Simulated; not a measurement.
# Si: one candidate structure, part 2 of 2

Where does Si go from the start given, N type (Pnma, No. 62)?

DFT PBE, scalar-relativistic, plane waves, PAW. Earlier steps stand in the parts before.

**4. The relaxation**

input.yaml

```yaml
crystal:
  lattice:
    - [1.5933114287, -1.9328462573, 0.0]
    - [1.5933114287, 1.9328462573, 0.0]
    - [0.0, 0.0, 2.5777109665]
  atoms:
    - { symbol: Si, position: [0.5, 0.5, 0.5] }
basis:
  ecutwfc: 420
kpoints:
  mp_grid: { grid: [22, 22, 22] }
hamiltonian:
  xc: pbe
scf:
  occupations: { method: gaussian, width: 0.1 }
output:
  forces: true
  stress: true
  eigenvalues: true
relax:
  adjacent_minimum: "off"
  f_tol: 0.01
  max_steps: 80
  cell: { stress_tol: 0.05 }
```

The program printed:

```text
Warning: RAYON_NUM_THREADS=1 ignored (pool sized by the plan → 1); use --threads N
Engine: dft, aarch64-unknown-linux-gnu
Pseudopotentials: kind: paw
Pseudopotential: Si, paw, valence charge 4, recommended cutoff 420 eV (normal), Si.paw
Functional definition: PBE
  parameter kappa = 0.804
  parameter beta = 0.06672455060314922
  exchange = pbe_x(kappa = kappa, mu = beta*pi^2/3)
  correlation = pbe_c(beta = beta)
Crystal: 1 atoms, lattice volume = 15.877 Å³
Basis set: ecut = 420 eV, 299 PW (Γ), exchange–correlation on 36×36×36 points (8 copies of the dense FFT grid, shifted against one another)
Bands: 6, of which v1, the nominal top of the filled ones, is band 2 counted from 1 (1 counted from 0)
Symmetry: 8 space group operations
Space group: Cmmm (ITA 65), of the structure as read, at distance tolerance 2.5e-5 Å
k-points: 1596 of 10648
Non-local potential: Si, projectors of the file, l = 0: 2, l = 1: 2, l = 2: 2
PAW form: soft (Blöchl's): semilocal exchange-correlation on the pseudo side does not see the compensation charge
PAW one-centre angular grid: Si, 110 points (default); XC on 64 Gauss nodes
Initial density: superposition of atomic densities (neutral atoms: chi_scale 0, normalization atom), corrected by the library's trained network
Initial wavefunctions: pseudopotential atomic-orbital guess
Functional: x = pbe(κ = 0.804, μ = 0.2195149727645171), c = pbe(β = 0.06672455060314922)
SCF iter   1: F=—  HF=-635.429921 eV  |F-HF|=—  |Δ(HF+E_count)|=         —  Δρ=1.18e-3  dr2=1.37e-4  ethr=1.77e-3  ⟨swp⟩=5.2  Hψ=90629  notcnv=0
preconditioner: auto → none  [metal: Δε(μ)=0.005 eV  Ē_g=13.504 eV  σ=0.100 eV  W_gap=0.03  n_scr=0 (ndim 8)  ℏωp=18.6 eV  f_vac=0.000  D(μ)=0.52/eV (n_scr^D=0)]
SCF iter   2: F=—  HF=-635.429967 eV  |F-HF|=—  |Δ(HF+E_count)|=   4.62e-5  Δρ=5.83e-4  dr2=3.24e-5  ethr=3.43e-6  ⟨swp⟩=1.7  Hψ=23627  notcnv=0
SCF iter   3: F=—  HF=-635.429983 eV  |F-HF|=—  |Δ(HF+E_count)|=   1.58e-5  Δρ=9.17e-5  dr2=1.21e-6  ethr=8.10e-7  ⟨swp⟩=2.0  Hψ=12583  notcnv=0
iter 4 did not close the SCF: its close was put off for the readings that it lacked (scf_convergence_deferred on its scf_iter line)
SCF iter   4: F=-635.429983 eV  HF=-635.429983 eV  |F-HF|=4.51e-8  |Δ(HF+E_count)|=   2.01e-7  Δρ=3.17e-5  dr2=8.95e-8  ethr=3.02e-8  ⟨swp⟩=1.2  Hψ=9902  notcnv=0
iter 5 did not close the SCF: its close was put off for the readings that it lacked (scf_convergence_deferred on its scf_iter line)
SCF iter   5: F=-635.429983 eV  HF=-635.429983 eV  |F-HF|=3.27e-11  |Δ(HF+E_count)|=   5.50e-8  Δρ=1.15e-6  dr2=1.55e-10  ethr=2.24e-9  ⟨swp⟩=2.1  Hψ=12441  notcnv=0
SCF iter   6: F=-635.429983 eV  HF=-635.429983 eV  |F-HF|=7.05e-12  |Δ(HF+E_count)|=  1.44e-10  Δρ=3.00e-7  dr2=1.68e-11  ethr=3.88e-12  ⟨swp⟩=1.3  Hψ=28994  notcnv=0
SCF 1 converged in 6 iterations: F = -635.429983 eV  dr2 = 1.68e-11
relax step   1: F+E_penalty+E_count = -635.42998267 eV  Δ(F+E_penalty+E_count) = +0.000e0 eV  max|allowed force component| = 0.000e0 eV/Å  Δτ_max = 0.0000 Å  P = +1.020 GPa  Ω = 15.877 Å³  (6 SCF iters, dr2 threshold 1.00e-7 eV, accepted)
Crystal: 1 atoms, lattice volume = 15.983 Å³
Basis set: ecut = 420 eV, 311 PW (Γ), exchange–correlation on 36×36×36 points (8 copies of the dense FFT grid, shifted against one another)
Initial density: handed on by an earlier stage of this run
Initial wavefunctions: those handed on with the density
iter 1 solved again at ethr=2.22e-5 eV; its pass at ethr=3.10e-3 eV (dr2=8.88e-4 eV) is discarded
SCF iter   1: F=—  HF=-635.443354 eV  |F-HF|=—  |Δ(HF+E_count)|=         —  Δρ=2.28e-3  dr2=9.21e-4  ethr=2.22e-5  ⟨swp⟩=1.1  Hψ=98331  notcnv=0
preconditioner: auto → none  [metal: Δε(μ)=0.001 eV  Ē_g=13.467 eV  σ=0.100 eV  W_gap=0.01  n_scr=0 (ndim 8)  ℏωp=18.6 eV  f_vac=0.000  D(μ)=0.47/eV (n_scr^D=0)]
SCF iter   2: F=—  HF=-635.443060 eV  |F-HF|=—  |Δ(HF+E_count)|=   2.94e-4  Δρ=7.94e-4  dr2=9.48e-5  ethr=2.22e-5  ⟨swp⟩=1.0  Hψ=9584  notcnv=0
SCF iter   3: F=—  HF=-635.443025 eV  |F-HF|=—  |Δ(HF+E_count)|=   3.54e-5  Δρ=1.14e-4  dr2=1.23e-6  ethr=2.37e-6  ⟨swp⟩=1.8  Hψ=12134  notcnv=0
SCF iter   4: F=-635.443025 eV  HF=-635.443025 eV  |F-HF|=1.41e-8  |Δ(HF+E_count)|=   2.44e-7  Δρ=1.29e-5  dr2=2.92e-8  ethr=2.50e-9  ⟨swp⟩=5.3  Hψ=50226  notcnv=0
SCF 2 converged in 4 iterations: F = -635.443025 eV  dr2 = 2.92e-8
relax step   2: F+E_penalty+E_count = -635.44302473 eV  Δ(F+E_penalty+E_count) = -1.304e-2 eV  max|allowed force component| = 0.000e0 eV/Å  Δτ_max = 0.0000 Å  P = +0.412 GPa  Ω = 15.983 Å³  energy of the carried Pulay correction = -1.647e-5 eV  (4 SCF iters, dr2 threshold 1.00e-7 eV, accepted)
Crystal: 1 atoms, lattice volume = 16.025 Å³
Basis set: ecut = 420 eV, 307 PW (Γ), exchange–correlation on 36×36×36 points (8 copies of the dense FFT grid, shifted against one another)
iter 1 solved again at ethr=7.18e-5 eV; its pass at ethr=3.10e-3 eV (dr2=2.87e-3 eV) is discarded
SCF iter   1: F=—  HF=-635.452151 eV  |F-HF|=—  |Δ(HF+E_count)|=         —  Δρ=4.32e-3  dr2=2.95e-3  ethr=7.18e-5  ⟨swp⟩=1.0  Hψ=105191  notcnv=0
preconditioner: auto → none  [metal: Δε(μ)=0.004 eV  Ē_g=13.495 eV  σ=0.100 eV  W_gap=0.02  n_scr=0 (ndim 8)  ℏωp=18.6 eV  f_vac=0.000  D(μ)=0.43/eV (n_scr^D=0)]
SCF iter   2: F=—  HF=-635.451364 eV  |F-HF|=—  |Δ(HF+E_count)|=   7.87e-4  Δρ=1.68e-3  dr2=3.66e-4  ethr=7.18e-5  ⟨swp⟩=1.0  Hψ=9576  notcnv=0
SCF iter   3: F=—  HF=-635.451313 eV  |F-HF|=—  |Δ(HF+E_count)|=   5.07e-5  Δρ=2.59e-4  dr2=6.02e-6  ethr=9.14e-6  ⟨swp⟩=1.5  Hψ=10846  notcnv=0
SCF iter   4: F=—  HF=-635.451296 eV  |F-HF|=—  |Δ(HF+E_count)|=   1.71e-5  Δρ=8.69e-6  dr2=1.04e-8  ethr=2.50e-9  ⟨swp⟩=4.2  Hψ=51990  notcnv=0
SCF iter   5: F=-635.451296 eV  HF=-635.451296 eV  |F-HF|=4.82e-11  |Δ(HF+E_count)|=  1.15e-10  Δρ=1.15e-6  dr2=1.23e-10  ethr=2.60e-10  ⟨swp⟩=1.6  Hψ=28061  notcnv=0
the search or the solves at the SCF's close seem to have found levels that the self-consistency loop had missed (the run counts 1). By its estimate they hold under 1e-12 electrons; where the run keeps them, the occupations were computed again with them
SCF 3 converged in 5 iterations: F = -635.451296 eV  dr2 = 1.23e-10
relax step   3: F+E_penalty+E_count = -635.45129617 eV  Δ(F+E_penalty+E_count) = -8.271e-3 eV  max|allowed force component| = 0.000e0 eV/Å  Δτ_max = 0.0000 Å  P = +0.893 GPa  Ω = 16.025 Å³  energy of the carried Pulay correction = -2.819e-5 eV  (5 SCF iters, dr2 threshold 1.00e-7 eV, accepted)
[... from here on, the SCF cycles and remarks between the steps are left out ...]
relax step   4: F+E_penalty+E_count = -635.45840574 eV  Δ(F+E_penalty+E_count) = -7.110e-3 eV  max|allowed force component| = 0.000e0 eV/Å  Δτ_max = 0.0000 Å  P = +0.142 GPa  Ω = 16.195 Å³  energy of the carried Pulay correction = -5.117e-5 eV  (5 SCF iters, dr2 threshold 1.00e-7 eV, accepted)
relax step   5: F+E_penalty+E_count = -635.45801677 eV  Δ(F+E_penalty+E_count) = +3.890e-4 eV  max|allowed force component| = 0.000e0 eV/Å  Δτ_max = 0.0000 Å  P = +0.052 GPa  Ω = 16.204 Å³  energy of the carried Pulay correction = -5.560e-5 eV  (5 SCF iters, dr2 threshold 1.00e-7 eV, rejected (line search))
relax step   6: F+E_penalty+E_count = -635.45979444 eV  Δ(F+E_penalty+E_count) = -1.389e-3 eV  max|allowed force component| = 0.000e0 eV/Å  Δτ_max = 0.0000 Å  P = +0.705 GPa  Ω = 16.121 Å³  energy of the carried Pulay correction = -4.242e-5 eV  (6 SCF iters, accepted)
relax step   7: F+E_penalty+E_count = -635.45992262 eV  Δ(F+E_penalty+E_count) = -1.282e-4 eV  max|allowed force component| = 0.000e0 eV/Å  Δτ_max = 0.0000 Å  P = -0.233 GPa  Ω = 16.267 Å³  energy of the carried Pulay correction = -6.166e-5 eV  (4 SCF iters, dr2 threshold 1.00e-7 eV, accepted)
relax step   8: F+E_penalty+E_count = -635.46019357 eV  Δ(F+E_penalty+E_count) = -2.710e-4 eV  max|allowed force component| = 0.000e0 eV/Å  Δτ_max = 0.0000 Å  P = -0.013 GPa  Ω = 16.233 Å³  energy of the carried Pulay correction = -5.647e-5 eV  (3 SCF iters, dr2 threshold 1.00e-7 eV, accepted)
relax step   9: F+E_penalty+E_count = -635.46020463 eV  Δ(F+E_penalty+E_count) = -1.106e-5 eV  max|allowed force component| = 0.000e0 eV/Å  Δτ_max = 0.0000 Å  P = -0.005 GPa  Ω = 16.232 Å³  energy of the carried Pulay correction = -5.636e-5 eV  (3 SCF iters, dr2 threshold 2.03e-8 eV, accepted)
relax step  10: F+E_penalty+E_count = -635.46105816 eV  Δ(F+E_penalty+E_count) = -8.535e-4 eV  max|allowed force component| = 0.000e0 eV/Å  Δτ_max = 0.0000 Å  P = +0.048 GPa  Ω = 16.232 Å³  stress off target by 1.53e-1 GPa  SCF on the basis re-selected at this cell (its energy is not comparable with the rows above)  (5 SCF iters)
relax step  11: F+E_penalty+E_count = -635.46107710 eV  Δ(F+E_penalty+E_count) = -1.894e-5 eV  max|allowed force component| = 0.000e0 eV/Å  Δτ_max = 0.0000 Å  P = +0.001 GPa  Ω = 16.239 Å³  energy of the carried Pulay correction = -8.924e-7 eV  (3 SCF iters, dr2 threshold 5.85e-8 eV, accepted)
iter 1 solved again at ethr=1.18e-7 eV; its pass at ethr=3.10e-3 eV (dr2=4.73e-6 eV) is discarded
SCF iter   1: F=—  HF=-635.461103 eV  |F-HF|=—  |Δ(HF+E_count)|=         —  Δρ=6.87e-6  dr2=3.55e-9  ethr=1.18e-7  ⟨swp⟩=3.1  Hψ=118620  notcnv=0
SCF iter   2: F=—  HF=-635.461078 eV  |F-HF|=—  |Δ(HF+E_count)|=   2.57e-5  Δρ=3.42e-6  dr2=9.19e-10  ethr=8.88e-11  ⟨swp⟩=2.1  Hψ=13098  notcnv=0
SCF iter   3: F=—  HF=-635.461078 eV  |F-HF|=—  |Δ(HF+E_count)|=  5.10e-10  Δρ=6.08e-7  dr2=2.60e-11  ethr=2.30e-11  ⟨swp⟩=1.0  Hψ=9577  notcnv=0
SCF iter   4: F=-635.461078 eV  HF=-635.461078 eV  |F-HF|=2.50e-12  |Δ(HF+E_count)|=  1.85e-11  Δρ=2.34e-7  dr2=2.87e-12  ethr=1.00e-12  ⟨swp⟩=5.1  Hψ=29234  notcnv=0
SCF 12 converged in 4 iterations: F = -635.461078 eV  dr2 = 2.87e-12
relax step  12: F+E_penalty+E_count = -635.46107774 eV  Δ(F+E_penalty+E_count) = -6.432e-7 eV  max|allowed force component| = 0.000e0 eV/Å  Δτ_max = 0.0000 Å  P = +0.001 GPa  Ω = 16.239 Å³  stress off target by 1.11e-2 GPa  SCF on the basis re-selected at this cell (its energy is not comparable with the rows above)  (4 SCF iters)
basis re-selected at this cell: Δ(F+E_penalty+E_count) = -6.432e-7 eV, ΔP = -0.000 GPa vs the last step (what re-selecting the basis moved, of the pressure what is left beyond the Pulay correction that the steps carried, after the strain that the cell walked since its last selection, with what the two solves' SCF thresholds leave and, on support functions, any second-order correction that the steps lacked; it is no measure of the basis error at this ecutwfc). This SCF's stress stands 1.11e-2 GPa from its target on what of the cell is left free (relax.cell.stress_tol is 5.00e-2 GPa) and its largest allowed force component is 0.00e0 eV/Å (relax.f_tol is 1.00e-2 eV/Å): within both
SCF converged after 4 iterations
Free energy (F): -635.461078 eV
Harris-Foulkes:  -635.461078 eV  (|F-HF|=2.50e-12)
Internal energy: -635.458847 eV  (E = F + TS)
E sigma→0 (E₀):  -635.459962 eV
Entropy (-TS):   -0.002231 eV (-2.231 meV/atom)
Fermi energy:    8.772786 eV
--- Per-component energies (eV) ---
  E_band       = 14.037977
  E_kinetic    = 40.264148
  E_local      = -6.249344  (includes V_loc(G=0)·N_el)
  E_nonlocal   = 25.656495
  E_hartree    = 1.806579
  E_xc         = -55.472287
  E_vxc        = -47.127666  (∫ρ·V_xc dr)
  E_paw        = -512.394281  (= ΣΔE_a)
  E_vpaw       = -2.118821  (= ΣTr[D̂ρ^β])
  E_aug_tail   = 0.000007  (compensation charges beyond the density's cutoff)
  E_ewald      = -129.070165
  E_smearing   = -0.002231  (= −TS)
  E_closure    = 0.000000  (closes the sum)
  Σ components = -635.461078   (vs F -635.461078, Δ=0.00e0)
--- Forces (eV/Å), atoms counted from 1 ---
  atom   1  Si     0.00000000    -0.00000000     0.00000000
  max |Σ_I F_I| component: 9.86e-32 eV/Å
--- Stress (GPa, compression-positive) ---
        0.011067      -0.000000       0.000000
       -0.000000      -0.010880       0.000000
        0.000000       0.000000       0.002910
  P = ⅓ Tr σ = 0.0010 GPa (0.010 kbar)
--- Band table (eV; the first three rows and the last of 1596) ---
  k-point 0: bands = ["-4.4397", "16.1703", "16.1709", "16.3921", "16.3952", "16.3953"]
  k-point 1: bands = ["-4.3939", "14.7268", "16.2073", "16.4300", "16.4331", "17.7695"]
  k-point 2: bands = ["-4.2567", "13.1598", "16.3173", "16.5436", "16.5466", "19.1100"]
  k-point 1595: bands = ["9.2701", "9.2741", "9.2793", "12.2393", "13.8612", "13.8661"]
--- Relaxed structure (10 steps of the walk, 9 accepted, 2 SCFs on fresh bases) ---
  F+E_penalty+E_count = -635.46107774 eV   max|allowed force component| = 0.000e0 eV/Å   (the final SCF, on the basis selected at the relaxed cell)
  cell:  # Å, volume = 16.2391 Å³
    - [1.7901996716485957, -1.7911062680678131, 0.0]
    - [1.7901996716485957, 1.7911062680678131, 0.0]
    - [0.0, 0.0, 2.532267453040857]
  atoms:
    - { symbol: Si, position: [0.5, 0.5, 0.49999999999999994] }
```

Run time: 2.3 min. Hardware: 1 thread of an Arm CPU, shared host; peak memory 0.53 GiB.

The steps of the relaxation:

```
step  energy from step 1 (eV/cell)  largest force component (eV/Å)  pressure (GPa)  volume (Å³)
   1                        0.0000                          0.0000            1.02        15.88
   2                       -0.0130                          0.0000            0.41        15.98
   3                       -0.0213                          0.0000            0.89        16.02
   4                       -0.0284                          0.0000            0.14        16.19
   5                       -0.0280                          0.0000            0.05        16.20
   6                       -0.0298                          0.0000            0.71        16.12
   7                       -0.0299                          0.0000           -0.23        16.27
   8                       -0.0302                          0.0000           -0.01        16.23
   9                       -0.0302                          0.0000           -0.01        16.23
  10                       -0.0311                          0.0000            0.05        16.23
  11                       -0.0311                          0.0000            0.00        16.24
  12                       -0.0311                          0.0000            0.00        16.24
```

Step 1 is the start. Steps 10, 12 each repeat the geometry before them on a plane-wave basis chosen anew, so the energy can jump there without any move. The walk judges its steps with a correction for the finite basis (Pulay term) that this column leaves out, so accepted steps can climb here and lower ones be refused.

Lengths and angles in the start's conventional setting:

|  | before | after | change |
| --- | --- | --- | --- |
| a (Å) | 3.187 | 3.580 | +12.4 % |
| b (Å) | 3.866 | 3.582 | -7.3 % |
| c (Å) | 2.578 | 2.532 | -1.8 % |
| volume (Å³/atom) | 15.88 | 16.24 | +2.3 % |
| shortest distance (Å) | 2.505 | 2.532 | +1.1 % |
| space group (0.01 Å) | Cmmm | Pm-3m | changed |

The run keeps the 8 symmetry operations of the start, so it could not have lowered the symmetry.

**5. Results**

What follows sums up all 2 parts. Changes of volume or cell count from the first structure of part 1.

```
       quantity                                                                      value
           cell  a = 2.532 Å, b = 2.532 Å, c = 2.532 Å, α = 90.00°, β = 90.00°, γ = 90.00°
    space group                                                            Pm-3m (No. 221)
         volume                                                              16.24 Å³/atom
gap on the mesh                                                               none (metal)
```

**Reading.** The structure ended in another space group than at the start: Pnma to Pm-3m.
